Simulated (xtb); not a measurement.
**GFN1-xTB run of C3H10OSi2 (SMILES C=CC([SiH3])[SiH2]O)**

Aim: the vertical singlet–triplet gap of C3H10OSi2 at GFN1-xTB, from 2 runs. 

The results are computed with xtb 6.7.1.

15 further runs of the same task are left out: 15 set aside as unsound or not needed.

## Step 1: The molecule

The species is C3H10OSi2 (16 atoms), meant as a singlet with charge 0. As SMILES, `C=CC([SiH3])[SiH2]O`. The coordinates come from a GFN2-xTB relaxation. This is one conformer, not always the lowest.

Bond lengths: C1–C2 1.324 Å, C2–C3 1.485 Å, C3–Si4 1.904 Å, C3–Si5 1.913 Å, Si5–O6 1.626 Å, C1–H7 1.079 Å, C1–H8 1.077 Å, C2–H9 1.084 Å, C3–H10 1.096 Å, Si4–H11 1.463 Å, Si4–H12 1.466 Å, Si4–H13 1.464 Å, Si5–H14 1.465 Å, Si5–H15 1.454 Å, O6–H16 0.954 Å. Some angles: C1–C2–C3 125.1°, C2–C3–Si4 110.3°, C2–C3–Si5 109.1°, Si4–C3–Si5 113.6°, C3–Si5–O6 110.4°, C1–C2–H9 119.4°, C3–C2–H9 115.4°, C2–C1–H7 121.5°, C2–C1–H8 122.3°, C2–C3–H10 108.4°.

## Step 2: Energy and gradient at GFN1-xTB

File .CHRG:

```
0
```

File .UHF:

```
0
```

File coord:

```
$coord
     -2.767069272506      1.933000852880      2.763214231212  c
     -0.628107169303      0.915194362156      1.959759374804  c
     -0.362203806307     -0.692395652063     -0.324749434517  c
      0.981070214861     -3.909370920320      0.562533672779  si
      1.610915932198      1.067506287801     -2.789802677785  si
      0.326884825038      3.779886886260     -3.449921807639  o
     -4.530089260475      1.616906364014      1.789759612633  h
     -2.856793468903      3.099755556746      4.428970015547  h
      1.106037803482      1.271483325693      2.990170338779  h
     -2.243634033246     -0.990915687970     -1.135857681729  h
      1.183535471853     -5.470662644485     -1.711184800371  h
     -0.712653516119     -5.120666468943      2.389237431148  h
      3.478759028301     -3.599588116710      1.712545403181  h
      4.167148460980      1.444431060619     -1.796298065024  h
      1.575974896154     -0.195095325106     -5.230478454045  h
     -0.329795003270      4.850530119428     -2.157897158971  h
$end
```

Started as:

```
$ xtb --grad --gfn 1 -- coord > xtb.out
```

Output, shortened:

```text
* xtb version 6.7.1
[...]
          :  # basis functions                  56          :
[...]
          :  # electrons                        36          :
[...]
          :  Hamiltonian                  GFN1-xTB          :
[...]
          :  net charge                          0          :
          :  unpaired electrons                  0          :
[...]
   *** convergence criteria satisfied after 11 iterations ***
[...]
         ::                     SUMMARY                     ::
         :::::::::::::::::::::::::::::::::::::::::::::::::::::
         :: total energy             -20.195882948284 Eh    ::
         :: gradient norm              0.032485277911 Eh/a0 ::
         :: HOMO-LUMO gap              4.529375676160 eV    ::
         ::.................................................::
         :: SCC energy               -20.427305869250 Eh    ::
         :: -> electrostatic           0.039633422290 Eh    ::
         :: repulsion energy           0.238471501637 Eh    ::
         :: dispersion energy         -0.007048580670 Eh    ::
         :: halogen bond corr.         0.000000000000 Eh    ::
         :: add. restraining           0.000000000000 Eh    ::
         :: total charge              -0.000000000000 e     ::
         :::::::::::::::::::::::::::::::::::::::::::::::::::::
[...]
        18        2.0000           -0.4021206             -10.9423 (HOMO)
        19                         -0.2356691              -6.4129 (LUMO)
[...]
     #   Z sym  total        # sym  WBO       # sym  WBO       # sym  WBO
 ---------------------------------------------------------------------------
     1   6 c    3.990 --     2 c    1.897     7 h    0.978     8 h    0.977
     2   6 c    3.994 --     1 c    1.897     3 c    0.992     9 h    0.961
     3   6 c    3.956 --     4 si   1.004     2 c    0.992     5 si   0.908
                            10 h    0.882
     4  14 si   4.104 --     3 c    1.004    13 h    0.933    12 h    0.933
                            11 h    0.931     5 si   0.111
     5  14 si   4.468 --     6 o    1.395    15 h    0.931    14 h    0.929
                             3 c    0.908     4 si   0.111
     6   8 o    2.258 --     5 si   1.395    16 h    0.823
     7   1 h    1.005 --     1 c    0.978
     8   1 h    1.006 --     1 c    0.977
     9   1 h    1.002 --     2 c    0.961
    10   1 h    0.997 --     3 c    0.882
[...]
          | TOTAL ENERGY              -20.195882948284 Eh   |
          | GRADIENT NORM               0.032485277911 Eh/α |
          | HOMO-LUMO GAP               4.529375676160 eV   |
           -------------------------------------------------
[...]
```

Standard error:

```text
normal termination of xtb
```

Run time: 0.058 s. Hardware: 1 thread of Intel Xeon Platinum 8259CL at 2.50GHz (Skylake/Cascade Lake), shared host.

## Step 3: The triplet

.CHRG is that of step 2.

File .UHF:

```
2
```

File start.xyz:

```xyz
16

C     -1.46427     1.02290     1.46223
C     -0.33238     0.48430     1.03706
C     -0.19167    -0.36640    -0.17185
Si     0.51916    -2.06875     0.29768
Si     0.85246     0.56490    -1.47630
O      0.17298     2.00023    -1.82562
H     -2.39722     0.85563     0.94710
H     -1.51175     1.64032     2.34371
H      0.58529     0.67284     1.58233
H     -1.18728    -0.52437    -0.60107
H      0.62630    -2.89495    -0.90552
H     -0.37712    -2.70974     1.26433
H      1.84088    -1.90482     0.90624
H      2.20516     0.76436    -0.95056
H      0.83397    -0.10324    -2.76785
H     -0.17452     2.56679    -1.14191
```

Started as:

```
$ xtb start.xyz --gfn 1 --grad | tee xtb.out
```

Output, shortened:

```text
* xtb version 6.7.1
[...]
          :  # basis functions                  56          :
[...]
          :  # electrons                        36          :
[...]
          :  Hamiltonian                  GFN1-xTB          :
[...]
          :  net charge                          0          :
          :  unpaired electrons                  2          :
[...]
   *** convergence criteria satisfied after 13 iterations ***
[...]
         ::                     SUMMARY                     ::
         :::::::::::::::::::::::::::::::::::::::::::::::::::::
         :: total energy             -20.025652595047 Eh    ::
         :: gradient norm              0.241739499075 Eh/a0 ::
         :: HOMO-LUMO gap              0.743406381811 eV    ::
         ::.................................................::
         :: SCC energy               -20.257075516020 Eh    ::
         :: -> electrostatic           0.038430006544 Eh    ::
         :: repulsion energy           0.238471501643 Eh    ::
         :: dispersion energy         -0.007048580670 Eh    ::
         :: halogen bond corr.         0.000000000000 Eh    ::
         :: add. restraining           0.000000000000 Eh    ::
         :: total charge              -0.000000000437 e     ::
         :::::::::::::::::::::::::::::::::::::::::::::::::::::
[...]
        19        1.0000           -0.2258304              -6.1452 (HOMO)
        20        0.0000           -0.1985108              -5.4018 (LUMO)
[...]
          | TOTAL ENERGY              -20.025652595047 Eh   |
          | GRADIENT NORM               0.241739499075 Eh/α |
          | HOMO-LUMO GAP               0.743406381811 eV   |
           -------------------------------------------------
[...]
```

Standard error:

```text
normal termination of xtb
```

Run time: 0.066 s. Hardware: 1 thread of Intel Xeon Platinum 8259CL at 2.50GHz (Skylake/Cascade Lake), shared host.

## Step 4: What came out

Level: GFN1-xTB.

| quantity | value |
| --- | --- |
| singlet: total energy | -20.19588 Eh |
| singlet: dipole moment | 1.86 D |
| singlet: HOMO energy | -10.94 eV |
| singlet: LUMO energy | -6.41 eV |
| singlet: HOMO–LUMO gap | 4.53 eV |
| singlet: dispersion energy | -18.51 kJ/mol |
| singlet: largest force on an atom | 0.723 eV/Å |
| triplet: total energy | -20.02565 Eh |
| triplet: dipole moment | 1.36 D |
| triplet: HOMO energy (partly filled) | -6.15 eV |
| triplet: LUMO energy | -5.40 eV |
| triplet: dispersion energy | -18.51 kJ/mol |
| triplet: largest force on an atom | 9.066 eV/Å |
| vertical energy of the triplet above the singlet | 4.632 eV |

In words: The method runs without spin polarisation, so open shells lack the exchange term that lowers high spin: such gaps come out too high and can have the wrong sign. The largest force (singlet) is 0.72 eV/Å: the shape isn't a stationary point for this species at this level. At this shape the triplet lies 4.63 eV (447 kJ/mol) above the singlet. Mulliken charges (triplet) run from -0.50 on O6 to +0.39 on Si5.
